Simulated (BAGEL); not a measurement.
# Si5H12 (SMILES [SiH3][Si]([SiH3])([SiH3])[SiH3]): HF/STO-3G (density fitting with cc-pvqz-jkfit)

What is the vertical singlet–triplet gap of Si5H12 at HF/STO-3G (density fitting with cc-pvqz-jkfit)? 

Program for the calculation: BAGEL 1.2.2.

1 further run of the same task is left out (set aside as unsound or not needed).

**1. Starting point**

The species is Si5H12 (17 atoms), meant as a singlet with charge 0. SMILES: `[SiH3][Si]([SiH3])([SiH3])[SiH3]`. Geometry: relaxed at PBE0-D4/def2-TZVP.

Bond lengths: Si1–Si2 2.336 Å, Si2–Si3 2.336 Å, Si2–Si4 2.336 Å, Si2–Si5 2.336 Å, Si1–H6 1.488 Å, Si1–H7 1.488 Å, Si1–H8 1.488 Å, Si3–H9 1.488 Å, Si3–H10 1.488 Å, Si3–H11 1.488 Å, Si4–H12 1.488 Å, Si4–H13 1.488 Å, Si4–H14 1.488 Å, Si5–H15 1.488 Å, Si5–H16 1.488 Å, Si5–H17 1.488 Å. Some angles: Si1–Si2–Si3 109.4°, Si1–Si2–Si4 109.5°, Si1–Si2–Si5 109.5°, Si3–Si2–Si4 109.5°, Si3–Si2–Si5 109.4°, Si4–Si2–Si5 109.6°, Si2–Si1–H6 110.2°, Si2–Si1–H7 110.2°, Si2–Si1–H8 110.3°, Si2–Si3–H9 110.2°.

**2. The energy at HF/STO-3G (density fitting with cc-pvqz-jkfit)**

Contents of calc.json:

```json
{ "bagel": [

{
  "title": "molecule",
  "basis": "sto-3g",
  "df_basis": "cc-pvqz-jkfit",
  "angstrom": true,
  "geometry": [
    { "atom": "Si", "xyz": [      -0.373100,       1.166600,      -1.986100 ] },
    { "atom": "Si", "xyz": [      -0.001900,      -0.001100,       0.002500 ] },
    { "atom": "Si", "xyz": [       2.215500,       0.293800,       0.674300 ] },
    { "atom": "Si", "xyz": [      -0.416100,      -2.274200,      -0.339800 ] },
    { "atom": "Si", "xyz": [      -1.431100,       0.812800,       1.661200 ] },
    { "atom": "H", "xyz": [      -0.119200,       2.618800,      -1.784800 ] },
    { "atom": "H", "xyz": [       0.535400,       0.667300,      -3.053500 ] },
    { "atom": "H", "xyz": [      -1.780200,       0.986300,      -2.434900 ] },
    { "atom": "H", "xyz": [       2.471100,      -0.440400,       1.942900 ] },
    { "atom": "H", "xyz": [       2.498300,       1.738000,       0.893800 ] },
    { "atom": "H", "xyz": [       3.142700,      -0.220400,      -0.369500 ] },
    { "atom": "H", "xyz": [      -0.165900,      -3.037900,       0.912300 ] },
    { "atom": "H", "xyz": [       0.474100,      -2.804800,      -1.407600 ] },
    { "atom": "H", "xyz": [      -1.830700,      -2.482700,      -0.751100 ] },
    { "atom": "H", "xyz": [      -2.850200,       0.623200,       1.256500 ] },
    { "atom": "H", "xyz": [      -1.199600,       0.090200,       2.941100 ] },
    { "atom": "H", "xyz": [      -1.188300,       2.264000,       1.882700 ] }
  ]
},

{
  "title": "hf"
},

{
  "title": "print",
  "file": "orbitals.molden",
  "orbitals": true
}

]}
```

On the command line:

```
$ BAGEL_NUM_THREADS=1 BAGEL calc.json > calc.out
```

Log:

```text
* using 1 threads per process

  ===============================================================
  ===============================================================

  *** Geometry ***

  { "atom" : "Si", "xyz" : [     -0.705057,      2.204554,     -3.753185 ] },
  { "atom" : "Si", "xyz" : [     -0.003590,     -0.002079,      0.004724 ] },
  { "atom" : "Si", "xyz" : [      4.186688,      0.555202,      1.274242 ] },
  { "atom" : "Si", "xyz" : [     -0.786315,     -4.297615,     -0.642129 ] },
  { "atom" : "Si", "xyz" : [     -2.704387,      1.535969,      3.139213 ] },
  { "atom" : "H", "xyz" : [     -0.225255,      4.948815,     -3.372783 ] },
  { "atom" : "H", "xyz" : [      1.011759,      1.261014,     -5.770279 ] },
  { "atom" : "H", "xyz" : [     -3.364090,      1.863837,     -4.601294 ] },
  { "atom" : "H", "xyz" : [      4.669702,     -0.832235,      3.671549 ] },
  { "atom" : "H", "xyz" : [      4.721103,      3.284344,      1.689037 ] },
  { "atom" : "H", "xyz" : [      5.938842,     -0.416496,     -0.698254 ] },
  { "atom" : "H", "xyz" : [     -0.313506,     -5.740799,      1.723997 ] },
  { "atom" : "H", "xyz" : [      0.895919,     -5.300304,     -2.659978 ] },
  { "atom" : "H", "xyz" : [     -3.459522,     -4.691623,     -1.419373 ] },
  { "atom" : "H", "xyz" : [     -5.386097,      1.177677,      2.374441 ] },
  { "atom" : "H", "xyz" : [     -2.266915,      0.170453,      5.557874 ] },
  { "atom" : "H", "xyz" : [     -2.245562,      4.278340,      3.557787 ] },

  Number of auxiliary basis functions:     1352

  Since a DF basis is specified, we compute 2- and 3-index integrals:
    o Being stored without compression. Storage requirement is 0.035 GB

  Number of basis functions:       57
  Number of electrons      :       82

    * METHOD: MOLECULE                             1.86

  *** RHF ***

  === Nuclear Repulsion ===
   497.6853042395

      * DIIS with orbital gradients will be used.

  === RHF iteration (sto-3g) ===
      0      -1435.01222826          0.00440526           0.28
      1      -1435.04826241          0.00098953           0.29
      2      -1435.05007891          0.00022371           0.33
      3      -1435.05018144          0.00003004           0.26
      4      -1435.05018276          0.00000359           0.26
      5      -1435.05018278          0.00000045           0.26
      6      -1435.05018278          0.00000004           0.26
      7      -1435.05018278          0.00000000           0.26
    * SCF iteration converged.

    * Permanent dipole moment:
           (    0.000759,     0.001813,    -0.000356) a.u.

    * METHOD: HF                                   2.62

    * METHOD: PRINT                                0.00

  ===============================================================
```

Wall time 4.8 s (1 thread of Intel Xeon 6975P-C (Granite Rapids), shared host); peak memory 0.26 GiB.

**3. The triplet, same level**

Contents of input.json:

```json
{ "bagel" : [

{
  "title" : "molecule",
  "basis" : "sto-3g",
  "df_basis" : "cc-pvqz-jkfit",
  "angstrom" : "true",
  "geometry" : [
    { "atom" : "Si", "xyz" : [   -0.373100,    1.166600,   -1.986100 ] },
    { "atom" : "Si", "xyz" : [   -0.001900,   -0.001100,    0.002500 ] },
    { "atom" : "Si", "xyz" : [    2.215500,    0.293800,    0.674300 ] },
    { "atom" : "Si", "xyz" : [   -0.416100,   -2.274200,   -0.339800 ] },
    { "atom" : "Si", "xyz" : [   -1.431100,    0.812800,    1.661200 ] },
    { "atom" : "H", "xyz" : [   -0.119200,    2.618800,   -1.784800 ] },
    { "atom" : "H", "xyz" : [    0.535400,    0.667300,   -3.053500 ] },
    { "atom" : "H", "xyz" : [   -1.780200,    0.986300,   -2.434900 ] },
    { "atom" : "H", "xyz" : [    2.471100,   -0.440400,    1.942900 ] },
    { "atom" : "H", "xyz" : [    2.498300,    1.738000,    0.893800 ] },
    { "atom" : "H", "xyz" : [    3.142700,   -0.220400,   -0.369500 ] },
    { "atom" : "H", "xyz" : [   -0.165900,   -3.037900,    0.912300 ] },
    { "atom" : "H", "xyz" : [    0.474100,   -2.804800,   -1.407600 ] },
    { "atom" : "H", "xyz" : [   -1.830700,   -2.482700,   -0.751100 ] },
    { "atom" : "H", "xyz" : [   -2.850200,    0.623200,    1.256500 ] },
    { "atom" : "H", "xyz" : [   -1.199600,    0.090200,    2.941100 ] },
    { "atom" : "H", "xyz" : [   -1.188300,    2.264000,    1.882700 ] }
  ]
},
{ "title" : "uhf", "nopen" : 2 },
{ "title" : "print", "file" : "orbitals.molden", "orbitals" : "true" }

]}
```

On the command line:

```
$ BAGEL_NUM_THREADS=1 BAGEL input.json > input.out
```

Log:

```text
* using 1 threads per process

  ===============================================================
  ===============================================================

  *** Geometry ***

  { "atom" : "Si", "xyz" : [     -0.705057,      2.204554,     -3.753185 ] },
  { "atom" : "Si", "xyz" : [     -0.003590,     -0.002079,      0.004724 ] },
  { "atom" : "Si", "xyz" : [      4.186688,      0.555202,      1.274242 ] },
  { "atom" : "Si", "xyz" : [     -0.786315,     -4.297615,     -0.642129 ] },
  { "atom" : "Si", "xyz" : [     -2.704387,      1.535969,      3.139213 ] },
  { "atom" : "H", "xyz" : [     -0.225255,      4.948815,     -3.372783 ] },
  { "atom" : "H", "xyz" : [      1.011759,      1.261014,     -5.770279 ] },
  { "atom" : "H", "xyz" : [     -3.364090,      1.863837,     -4.601294 ] },
  { "atom" : "H", "xyz" : [      4.669702,     -0.832235,      3.671549 ] },
  { "atom" : "H", "xyz" : [      4.721103,      3.284344,      1.689037 ] },
  { "atom" : "H", "xyz" : [      5.938842,     -0.416496,     -0.698254 ] },
  { "atom" : "H", "xyz" : [     -0.313506,     -5.740799,      1.723997 ] },
  { "atom" : "H", "xyz" : [      0.895919,     -5.300304,     -2.659978 ] },
  { "atom" : "H", "xyz" : [     -3.459522,     -4.691623,     -1.419373 ] },
  { "atom" : "H", "xyz" : [     -5.386097,      1.177677,      2.374441 ] },
  { "atom" : "H", "xyz" : [     -2.266915,      0.170453,      5.557874 ] },
  { "atom" : "H", "xyz" : [     -2.245562,      4.278340,      3.557787 ] },

  Number of auxiliary basis functions:     1352

  Since a DF basis is specified, we compute 2- and 3-index integrals:
    o Being stored without compression. Storage requirement is 0.035 GB

  Number of basis functions:       57
  Number of electrons      :       82

    * METHOD: MOLECULE                             1.76

  *** Open-shell HF ***

  === Nuclear Repulsion ===
   497.6853042395

      * DIIS with orbital gradients will be used.

  === UHF iteration (sto-3g) ===
      0      -1434.62392436          0.00908138           0.52
      1      -1434.68364891          0.00312419           0.50
      2      -1434.69494235          0.00136514           0.51
      3      -1434.70219844          0.00130163           0.50
      4      -1434.70656047          0.00122084           0.50
      5      -1434.71706581          0.00094074           0.50
      6      -1434.72391465          0.00022548           0.50
      7      -1434.72407124          0.00023557           0.50
      8      -1434.72429820          0.00014726           0.50
      9      -1434.72433950          0.00002070           0.51
     10      -1434.72434409          0.00000908           0.50
     11      -1434.72434491          0.00000386           0.50
     12      -1434.72434503          0.00000166           0.50
     13      -1434.72434506          0.00000072           0.50
     14      -1434.72434507          0.00000029           0.50
     15      -1434.72434507          0.00000013           0.50
     16      -1434.72434507          0.00000005           0.50
     17      -1434.72434507          0.00000002           0.51
     18      -1434.72434507          0.00000001           0.50
     19      -1434.72434507          0.00000001           0.50
    * SCF iteration converged.

    * S^2 (UHF) is 2.0056

    * Permanent dipole moment:
           (   -0.027544,    -0.002779,    -0.009169) a.u.

    * METHOD: UHF                                 10.48

    * METHOD: PRINT                                0.00

  ===============================================================
```

Run time: 13 s. Hardware: 1 thread of Intel Xeon 6975P-C (Granite Rapids), shared host; peak memory 0.26 GiB.

**4. Summary of results**

At HF/STO-3G (density fitting with cc-pvqz-jkfit):

| quantity | value |
| --- | --- |
| singlet: total energy | -1435.05018 Eh |
| singlet: dipole moment | 0.01 D |
| singlet: HOMO energy | -7.93 eV |
| singlet: LUMO energy | 9.56 eV |
| singlet: HOMO–LUMO gap | 17.49 eV |
| triplet: total energy | -1434.72435 Eh |
| triplet: dipole moment | 0.07 D |
| triplet: ⟨S²⟩ | 2.006 |
| vertical energy of the triplet above the singlet | 8.866 eV |

At this shape the triplet lies 8.87 eV (855 kJ/mol) above the singlet. In a minimal basis such a difference can be off by several eV, whatever the method.
